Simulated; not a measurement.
# CaO3: one candidate structure

Where does CaO3 go from the start given, Cu3Au (L1_2) type (Pm-3m, No. 221)?

Program: an electronic-structure code. Level of theory: DFT PBE, scalar-relativistic, plane waves, PAW. These are calculated values, not measurements.

2 further runs of the same task are left out: 2 set aside as unsound or not needed.

**1. The structure to begin with**

Symmetry: Pm-3m, No. 221, cubic system. The conventional cell has a = 3.677 Å, b = 3.677 Å, c = 3.677 Å, α = 90.00°, β = 90.00°, γ = 90.00°. Ca (site symmetry m-3m) has 12 O at 2.60 Å as nearest neighbours. O (site symmetry 4/mmm) is surrounded by 4 Ca at 2.60 Å and 8 O at 2.60 Å.

As a file:

```
Ca O
1.0
     3.67670    0.00000    0.00000
     0.00000    3.67670    0.00000
     0.00000    0.00000    3.67670
Ca O
1 3
Direct
  0.00000 0.00000 0.00000
  0.00000 0.50000 0.50000
  0.50000 0.00000 0.50000
  0.50000 0.50000 0.00000
```

**2. Probe: one point at the start**

input.yaml

```yaml
crystal:
  lattice:
    - [3.6767037745, 0.0, 0.0]
    - [0.0, 3.6767037745, 0.0]
    - [0.0, 0.0, 3.6767037745]
  atoms:
    - { symbol: Ca, position: [0.0, 0.0, 0.0] }
    - { symbol: O, position: [0.0, 0.5, 0.5] }
    - { symbol: O, position: [0.5, 0.0, 0.5] }
    - { symbol: O, position: [0.5, 0.5, 0.0] }
basis:
  ecutwfc: 420
kpoints:
  mp_grid: { grid: [6, 6, 6] }
hamiltonian:
  xc: pbe
scf:
  occupations: { method: gaussian, width: 0.1 }
  lower_state_search: "off"
output:
  forces: true
  stress: true
  eigenvalues: true
```

The run is started by

```bash
> dft run input.yaml --threads 1 --pin off --max-ram 2560MiB --backend cpu --events-out ev --progress --plain --runs-dir out
```

Output (excerpt; [...] marks lines left out):

```text
Warning: RAYON_NUM_THREADS=1 ignored (pool sized by the plan → 1); use --threads N
[...]
Pseudopotentials: kind: paw
Pseudopotential: Ca, paw, valence charge 10, recommended cutoff 420 eV (normal), Ca.paw
Pseudopotential: O, paw, valence charge 6, recommended cutoff 420 eV (normal), O.paw
Functional definition: PBE
[...]
Crystal: 4 atoms, lattice volume = 49.702 Å³
Basis set: ecut = 420 eV, 949 PW (Γ), exchange–correlation on 50×50×50 points (8 copies of the dense FFT grid, shifted against one another)
Bands: 18, of which v1, the nominal top of the filled ones, is band 14 counted from 1 (13 counted from 0)
Symmetry: 48 space group operations
Space group: Pm-3m (ITA 221), of the structure as read, at distance tolerance 3.7e-5 Å
[...]
E sigma→0 (E₀):  -3513.107886 eV
Entropy (-TS):   -0.029219 eV (-7.305 meV/atom)
Fermi energy:    4.777976 eV
[...]
--- Forces (eV/Å), atoms counted from 1 ---
  atom   1  Ca     0.00000000    -0.00000000    -0.00000000
  atom   2  O      0.00000000    -0.00000000     0.00000000
  atom   3  O      0.00000000    -0.00000000     0.00000000
  atom   4  O      0.00000000    -0.00000000    -0.00000000
[...]
--- Stress (GPa, compression-positive) ---
      -11.812551       0.000000       0.000000
        0.000000     -11.812551       0.000000
        0.000000       0.000000     -11.812551
  P = ⅓ Tr σ = -11.8126 GPa (-118.126 kbar)
--- Band table (eV; the first three rows and the last of 20) ---
  k-point 0: bands = ["-33.0813", "-14.0378", "-14.0378", "-14.0378", "-12.7006", "-10.6855", "-10.6855", "1.9499", "1.9499", "1.9499", "4.0334", "4.0334", "4.0334", "5.2405", "5.2405", "5.2405", "10.8732", "10.8732"]
[...]
```

Wall time 1.1 s (1 thread of Arm Neoverse V2, shared host); peak memory 0.27 GiB.

Read-out: pressure -11.8 GPa, largest force 0.00 eV/Å, gap on this mesh none (metal). Stress or forces are large, so a loose relaxation on a coarse mesh comes first.

(Continued in part 2 of 4.)
